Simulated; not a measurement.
# KTa: a trial structure relaxed

Aim: relax KTa from this start, PdO type (P4_2/mmc, No. 131), and see where it ends.

Computed with an electronic-structure code (DFT PBE, scalar-relativistic, plane waves, PAW, unless a step's input says otherwise).

## 1. Starting point

Symmetry: P4_2/mmc, No. 131, tetragonal system. The conventional cell has a = 4.103 Å, b = 4.103 Å, c = 7.213 Å, α = 90.00°, β = 90.00°, γ = 90.00°. K (site symmetry mmm) is surrounded by 4 Ta at 2.73 Å. Ta (site symmetry -4m2) is surrounded by 4 K at 2.73 Å.

Coordinates:

```
K Ta
1.0
     4.10256    0.00000    0.00000
     0.00000    4.10256    0.00000
     0.00000    0.00000    7.21344
K Ta
2 2
Direct
  0.50000 0.00000 0.00000
  0.00000 0.50000 0.50000
  0.00000 0.00000 0.25000
  0.00000 0.00000 0.75000
```

## 2. A first look at the start

input.yaml reads:

```yaml
crystal:
  lattice:
    - [4.1025588236, 0.0, 0.0]
    - [0.0, 4.1025588236, 0.0]
    - [0.0, 0.0, 7.2134395209]
  atoms:
    - { symbol: K, position: [0.5, 0.0, 0.0] }
    - { symbol: K, position: [0.0, 0.5, 0.5] }
    - { symbol: Ta, position: [0.0, 0.0, 0.25] }
    - { symbol: Ta, position: [0.0, 0.0, 0.75] }
basis:
  ecutwfc: 420
kpoints:
  mp_grid: { grid: [4, 4, 4] }
hamiltonian:
  xc: pbe
scf:
  occupations: { method: gaussian, width: 0.1 }
  lower_state_search: "off"
output:
  forces: true
  stress: true
  eigenvalues: true
```

On the command line:

```console
$ dft run input.yaml --threads 1 --pin off --max-ram 2560MiB --backend cpu --events-out ev --progress --plain --runs-dir out
```

Output (excerpt; [...] marks lines left out):

```text
[...]
SCF converged after 8 iterations
Free energy (F): -22925.143600 eV
[...]
E sigma→0 (E₀):  -22925.118526 eV
Entropy (-TS):   -0.050146 eV (-12.537 meV/atom)
Fermi energy:    7.974458 eV
[...]
--- Forces (eV/Å), atoms counted from 1 ---
  atom   1  K     -0.00000000    -0.00000000     0.00000000
  atom   2  K      0.00000000    -0.00000000     0.00000000
  atom   3  Ta     0.00000000     0.00000000    -0.00000000
  atom   4  Ta     0.00000000     0.00000000     0.00000000
[...]
--- Stress (GPa, compression-positive) ---
        1.403078       0.000000       0.000000
        0.000000       1.403078       0.000000
        0.000000       0.000000       5.251795
  P = ⅓ Tr σ = 2.6860 GPa (26.860 kbar)
--- Band table (eV; the first three rows and the last of 18) ---
  k-point 0: bands = ["-60.6710", "-60.6690", "-27.2682", "-27.1713", "-27.1713", "-27.1614", "-27.1614", "-27.1501", "-22.9304", "-22.8507", "-6.8669", "-6.7876", "-6.7876", "-6.7033", "-6.2110", "-6.2110", "3.8597", "5.8469", "6.4711", "6.5291", "8.1385", "8.1806", "8.1806", "8.4953", [...]
[...]
```

Wall time 7 s (1 thread of Arm Neoverse N1, shared host); peak memory 0.36 GiB.

The probe gives pressure 2.7 GPa, largest force 0.00 eV/Å, gap on this mesh none (metal). By this gap the next run takes a mesh of 12×12×8.

(Continued in part 2 of 3.)
